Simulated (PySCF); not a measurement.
# C4H10OS2: a tour of settings

Which settings matter for C4H10OS2 (`CS[C@@H](C)[S@@](C)=O`), and how do bad ones show?

The runs use PySCF 2.14.0, with density-fitted response routines of our own; the level of theory stands in each step. All values are computed, except where a source is named. Atoms are numbered from 0 throughout.

1 further run of the same task is left out (it didn't finish).

### 1 The molecule as given

17 atoms, charge 0, multiplicity 1; geometry from: GFN2-xTB.

Bonds of the start (Å): C0–S1 1.82, S1–C2 1.81, C2–C3 1.51, C2–S4 1.89, S4–C5 1.84, S4–O6 1.46, C0–H7 1.09, C0–H8 1.08, C0–H9 1.09, C2–H10 1.09, C3–H11 1.09, C3–H12 1.09, C3–H13 1.09, C5–H14 1.08, C5–H15 1.09, C5–H16 1.08.

### 2 NMR shieldings: PW91/pcSseg-1

Job settings and geometry (Å):

```
{"job": {"kind": "nmr", "xc": "PW91", "basis": "pcSseg-1", "pop": true}, "charge": 0, "multiplicity": 1}
C      2.279624    -0.509369    -0.477598
S      0.914150    -0.018325    -1.568357
C     -0.524757    -0.381713    -0.525525
C     -0.611449    -1.807794    -0.034479
S     -0.509820     0.772302     0.966650
C     -0.983585     2.272281     0.012017
O     -1.689602     0.389932     1.741059
H      2.370158    -1.591348    -0.460809
H      3.177692    -0.074171    -0.903365
H      2.107079    -0.112997     0.517855
H     -1.392688    -0.119964    -1.131287
H     -0.694035    -2.500761    -0.869803
H     -1.494352    -1.903622     0.595557
H      0.260081    -2.070318     0.561804
H     -2.009575     2.161461    -0.321519
H     -0.902510     3.123988     0.679426
H     -0.303412     2.382448    -0.825141
```

With the program's defaults for keys left out, this is: GIAO PW91/pcSseg-1 NMR shielding, non-relativistic, gas phase.

On the command line:

```sh
$ OMP_NUM_THREADS=1 python probes_run.py task.json out
```

This one command runs all jobs of the session in turn.

Output:

```text
coarse grid: 14880 points
cycle   1  E = -1029.5163234280  dE =  8.108e-01  |g| = 1.091e+00  |ddm| = 3.854e+00
cycle   2  E = -1026.8575514270  dE =  2.659e+00  |g| = 3.344e+00  |ddm| = 7.555e+00
cycle   3  E = -1029.6420433908  dE = -2.784e+00  |g| = 6.476e-01  |ddm| = 7.372e+00
cycle   4  E = -1029.7390080060  dE = -9.696e-02  |g| = 2.762e-01  |ddm| = 1.060e+00
cycle   5  E = -1029.7551359858  dE = -1.613e-02  |g| = 9.233e-02  |ddm| = 3.373e-01
cycle   6  E = -1029.7569732197  dE = -1.837e-03  |g| = 3.851e-02  |ddm| = 1.340e-01
cycle   7  E = -1029.7573050576  dE = -3.318e-04  |g| = 1.385e-02  |ddm| = 4.414e-02
cycle   8  E = -1029.7573484136  dE = -4.336e-05  |g| = 4.234e-03  |ddm| = 1.747e-02
cycle   9  E = -1029.7573519243  dE = -3.511e-06  |g| = 1.271e-03  |ddm| = 4.609e-03
final grid: 133256 points
cycle  10  E = -1029.8348204357  dE = -1.683e-05  |g| = 1.788e-02  |ddm| = 3.834e-02
cycle  11  E = -1029.8344514543  dE =  3.690e-04  |g| = 4.472e-02  |ddm| = 6.406e-02
cycle  12  E = -1029.8348778203  dE = -4.264e-04  |g| = 8.089e-03  |ddm| = 5.540e-02
cycle  13  E = -1029.8348912975  dE = -1.348e-05  |g| = 8.177e-04  |ddm| = 8.127e-03
cycle  14  E = -1029.8348914860  dE = -1.885e-07  |g| = 2.558e-04  |ddm| = 1.405e-03
cycle  15  E = -1029.8348914994  dE = -1.342e-08  |g| = 9.597e-05  |ddm| = 3.537e-04
cycle  16  E = -1029.8348915017  dE = -2.306e-09  |g| = 2.556e-05  |ddm| = 1.283e-04
cycle  17  E = -1029.8348915019  dE = -1.492e-10  |g| = 9.020e-06  |ddm| = 3.208e-05
converged SCF energy = -1029.8348915019

GIAO shielding tensors (ppm)
atom      isotropic    diamagn.    paramagn.     s11        s22        s33       span
  0 C      166.435     251.324     -84.889    154.862    162.382    182.061     27.198
  1 S      498.733    1058.247    -559.514    378.191    429.962    688.046    309.855
  2 C      105.230     257.890    -152.660     81.427     95.527    138.736     57.309
  3 C      166.755     247.893     -81.139    150.540    169.347    180.377     29.837
  4 S      143.779    1054.564    -910.784    -43.749     59.099    415.988    459.737
  5 C      133.287     254.602    -121.315     96.495    119.328    184.037     87.543
  6 O      253.190     397.070    -143.880     39.630    278.393    441.546    401.916
  7 H       29.244      30.146      -0.902     23.989     27.422     36.320     12.332
  8 H       30.050      29.085       0.965     25.173     27.073     37.904     12.731
  9 H       29.445      31.321      -1.876     22.837     29.960     35.538     12.701
 10 H       28.615      34.478      -5.863     25.812     28.551     31.482      5.670
 11 H       30.191      29.624       0.566     26.112     27.402     37.058     10.946
 12 H       29.262      30.357      -1.095     23.610     28.707     35.469     11.858
 13 H       30.272      31.481      -1.209     25.896     29.945     34.975      9.079
 14 H       29.677      30.992      -1.314     26.282     28.423     34.326      8.044
 15 H       28.886      29.382      -0.496     25.894     27.093     33.671      7.776
 16 H       28.237      31.609      -3.372     22.756     29.852     32.104      9.348
```

Wall time 34 s (1 thread of Arm Neoverse V2, shared host); peak memory 0.72 GiB.

Shifts follow as δ = σ(reference) − σ, with reference shieldings (ppm) from runs at the same level and on the same kind of geometry: 1H TMS 31.65, 13C TMS 181.5, 17O H2O 336.1. The references are single molecules in the gas phase, so shifts against H2O, NH3, PH3, H3PO4 or CFCl3 are not on the usual liquid scales and can be off by tens of ppm. Atoms listed in one row are averaged.

```tsv
atoms	environment	σ (ppm)	δ (ppm)
C2	sp3 CH bonded to 2 S	105.2	76.2
C5	methyl carbon bonded to S	133.3	48.2
C0	methyl carbon bonded to S	166.4	15.0
C3	methyl carbon	166.8	14.7
H10	hydrogen on an sp3 CH bonded to 2 S	28.62	3.04
H14, H15, H16	hydrogen on a methyl carbon bonded to S	28.93	2.72
H7, H8, H9	hydrogen on a methyl carbon bonded to S	29.58	2.07
H11, H12, H13	hydrogen on a methyl carbon	29.91	1.74
S4	sulfoxide sulfur	144	–
S1	sulfide sulfur	499	–
O6	S=O oxygen	253.2	82.9
```

The run also stored atomic charges by several schemes (e):

```tsv
atoms	Mulliken	IAO	Hirshfeld	ESP fit
C0	-0.35	-0.51	-0.11	-0.12
S1	0.00	0.09	0.00	-0.25
C2	-0.54	-0.34	-0.04	0.10
C3	-0.14	-0.43	-0.11	-0.53
S4	0.58	1.04	0.31	0.34
C5	-0.34	-0.58	-0.12	-0.31
O6	-0.56	-0.87	-0.34	-0.45
```

Mayer bond orders: C0–S1 1.00, S1–C2 1.01, C2–C3 1.01, C2–S4 0.79, S4–C5 0.89, S4–O6 1.57.

### 3 Shielding tensors: OPBE/STO-3G in methanol

Settings changed since step 2:

```diff
@@ -1,2 +1,2 @@
-{"job": {"kind": "nmr", "xc": "PW91", "basis": "pcSseg-1", "pop": true}, "charge": 0, "multiplicity": 1}
+{"job": {"kind": "nmr", "xc": "OPBE", "basis": "STO-3G", "solvent": "methanol", "pop": false, "grid": 3, "scf": {"conv": 1e-08}}, "charge": 0, "multiplicity": 1}
 C      2.279624    -0.509369    -0.477598
```

Method: GIAO OPBE/STO-3G NMR shielding, non-relativistic, IEF-PCM methanol.

Output:

```text
final grid: 206400 points
cycle   1  E = -1018.0354313781  dE =  5.945e-01  |g| = 6.498e-01  |ddm| = 5.262e+00
cycle   2  E = -1014.4536541678  dE =  3.582e+00  |g| = 2.891e+00  |ddm| = 6.179e+00
cycle   3  E = -1018.1976728713  dE = -3.744e+00  |g| = 3.195e-01  |ddm| = 5.500e+00
cycle   4  E = -1018.2334629136  dE = -3.579e-02  |g| = 5.412e-02  |ddm| = 6.280e-01
cycle   5  E = -1018.2343818812  dE = -9.190e-04  |g| = 1.786e-02  |ddm| = 1.060e-01
cycle   6  E = -1018.2344934224  dE = -1.115e-04  |g| = 4.394e-03  |ddm| = 3.307e-02
cycle   7  E = -1018.2344991738  dE = -5.751e-06  |g| = 2.054e-03  |ddm| = 9.173e-03
cycle   8  E = -1018.2345005686  dE = -1.395e-06  |g| = 7.151e-04  |ddm| = 3.369e-03
cycle   9  E = -1018.2345007029  dE = -1.343e-07  |g| = 3.616e-04  |ddm| = 7.691e-04
cycle  10  E = -1018.2345007425  dE = -3.955e-08  |g| = 1.150e-04  |ddm| = 4.227e-04
cycle  11  E = -1018.2345007479  dE = -5.412e-09  |g| = 1.478e-05  |ddm| = 2.275e-04
converged SCF energy = -1018.2345007479

GIAO shielding tensors (ppm)
atom      isotropic    diamagn.    paramagn.     s11        s22        s33       span
  0 C      212.220     248.296     -36.076    202.488    205.497    228.674     26.186
  1 S      693.638    1044.384    -350.746    631.022    665.914    783.977    152.955
  2 C      178.155     252.302     -74.147    150.697    180.530    203.239     52.542
  3 C      215.107     246.322     -31.215    205.011    213.884    226.426     21.415
  4 S      579.884    1041.635    -461.751    390.903    523.539    825.210    434.307
  5 C      202.723     250.146     -47.423    183.710    194.676    229.783     46.072
  6 O      249.533     388.777    -139.244    -76.301    358.549    466.352    542.653
  7 H       31.810      30.925       0.885     26.203     29.749     39.479     13.276
  8 H       31.923      29.710       2.213     26.323     28.092     41.355     15.031
  9 H       31.991      32.686      -0.695     25.526     32.823     37.623     12.097
 10 H       30.783      33.645      -2.863     27.170     28.958     36.219      9.049
 11 H       32.026      30.334       1.692     26.597     28.453     41.028     14.431
 12 H       31.997      31.050       0.948     25.180     30.831     39.982     14.802
 13 H       32.106      32.647      -0.541     26.731     31.350     38.236     11.505
 14 H       31.645      31.322       0.323     27.190     28.947     38.798     11.608
 15 H       31.435      30.569       0.866     26.327     27.967     40.012     13.684
 16 H       30.906      31.461      -0.555     24.478     32.187     36.053     11.575
```

Wall time 6.6 s (1 thread of Arm Neoverse V2, shared host); peak memory 0.71 GiB.

In short: σ C2 178.2, C5 202.7, C0 212.2, C3 215.1, H10 30.78, H14 31.33 ppm (means over like atoms).

[end of part 1 of 2]
